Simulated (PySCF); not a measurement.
# B2AsH5 (SMILES B[AsH]B): TPSSh/6-31G(d) (spherical functions)

Aim: the vertical singlet–triplet gap of B2AsH5 at TPSSh/6-31G* (spherical functions), from 2 runs. Input form: a Python script.

The calculation is run with PySCF 2.14.0.

## (1) The structure to begin with

B2AsH5: 8 atoms, total charge 0, spin state singlet. As SMILES, `B[AsH]B`. The shape comes from GFN2-xTB, which is rough for such elements, and wasn't checked as a minimum.

Bond lengths: B1–As2 1.936 Å, As2–B3 1.937 Å, B1–H4 1.172 Å, B1–H5 1.173 Å, As2–H6 1.508 Å, B3–H7 1.171 Å, B3–H8 1.173 Å. Angles: B1–As2–B3 95.3°, B1–As2–H6 101.5°, B3–As2–H6 103.0°, As2–B1–H4 119.7°, As2–B1–H5 121.4°, As2–B3–H7 122.5°, As2–B3–H8 118.7°, H4–B1–H5 118.7°, H7–B3–H8 118.6°.

## (2) A single-point energy at TPSSh/6-31G(d) (spherical functions)

Input file job.py:

```python
# B[AsH]B
from pyscf import gto, dft

molecule = gto.M(
    atom='''
B     -1.345750     0.189430    -0.503590
As    -0.258030     0.024450     1.089140
B      1.334000    -0.563510     0.156460
H     -1.553640    -0.755850    -1.165360
H     -1.881040     1.196560    -0.775850
H      0.044040     1.469210     1.396960
H      2.316300     0.074030     0.124470
H      1.344120    -1.634330    -0.322220
''',
    verbose=3,
    basis='6-31g*',
    charge=0,
    max_memory=1860,
)

myscf = dft.RKS(molecule, xc='tpssh')
myscf.grids.level = 4
myscf.conv_tol = 1e-10
myscf.kernel()
if not myscf.converged:
    myscf = myscf.newton().run(myscf.mo_coeff, myscf.mo_occ)

energy = myscf.e_tot
print(f'total energy: {energy:.8f} hartree')
```

Run with:

```bash
$ OMP_NUM_THREADS=1 python job.py
```

Log:

```text
converged SCF energy = -2288.21069211903
total energy: -2288.21069212 hartree
```

Run time: 16 s. Hardware: 1 thread of Arm Neoverse V2, shared host; peak memory 0.37 GiB.

## (3) The triplet

Input file job.py:

```python
from pyscf import gto, dft

mol = gto.M(
    atom='''
B     -1.345750     0.189430    -0.503590
As    -0.258030     0.024450     1.089140
B      1.334000    -0.563510     0.156460
H     -1.553640    -0.755850    -1.165360
H     -1.881040     1.196560    -0.775850
H      0.044040     1.469210     1.396960
H      2.316300     0.074030     0.124470
H      1.344120    -1.634330    -0.322220
''',
    verbose=3,
    max_memory=1860,
    basis='6-31g*',
    spin=2,
)

mf = dft.UKS(mol, xc='tpssh')
mf.grids.level = 4
mf.conv_tol = 1e-10
mf.kernel()
if not mf.converged:
    mf = mf.newton().run(mf.mo_coeff, mf.mo_occ)

e_final = mf.e_tot
print('Final energy', e_final)
```

Run with:

```bash
$ OMP_NUM_THREADS=1 python job.py
```

Log:

```text
WARN: HOMO -0.151982043678618 >= LUMO -0.306852729948709

WARN: HOMO -0.108494322596174 >= LUMO -0.24170392502628

WARN: HOMO -0.13684738852301 >= LUMO -0.226909910708359

WARN: HOMO -0.141630494243197 >= LUMO -0.23096422187839

WARN: HOMO -0.142041287356995 >= LUMO -0.230974884487257

WARN: HOMO -0.141267564089417 >= LUMO -0.22926520896955

WARN: HOMO -0.141594159227182 >= LUMO -0.229316633273594

WARN: HOMO -0.141560899473574 >= LUMO -0.229255836705958

WARN: HOMO -0.141616380744316 >= LUMO -0.229289995001234

WARN: HOMO -0.141602364567769 >= LUMO -0.229285428451797

WARN: HOMO -0.141604103706972 >= LUMO -0.229286362085558

WARN: HOMO -0.141604474000025 >= LUMO -0.22928666543927

WARN: HOMO -0.141604235114818 >= LUMO -0.229285815109955

WARN: HOMO -0.141604573130201 >= LUMO -0.22928626185201

WARN: HOMO -0.141604439035537 >= LUMO -0.2292861139325

converged SCF energy = -2288.07987131177  <S^2> = 2.0055283  2S+1 = 3.0036833
Final energy -2288.079871311766
```

Wall time 38 s (1 thread of Arm Neoverse V2, shared host); peak memory 0.42 GiB.

## (4) Results

Level: TPSSh/6-31G* (spherical functions).

| quantity | value |
| --- | --- |
| singlet: total energy | -2288.21069 Eh |
| singlet: dipole moment | 0.37 D |
| singlet: HOMO energy | -7.17 eV |
| singlet: LUMO energy | -2.37 eV |
| singlet: HOMO–LUMO gap | 4.79 eV |
| triplet: total energy | -2288.07987 Eh |
| triplet: dipole moment | 2.34 D |
| triplet: HOMO energy (highest over α and β) | -3.85 eV |
| triplet: ⟨S²⟩ | 2.006 |
| vertical energy of the triplet above the singlet | 3.560 eV |

At this shape the triplet lies 3.56 eV (343 kJ/mol) above the singlet. Mulliken charges (singlet) run from -0.11 on As2 to +0.04 on H6.
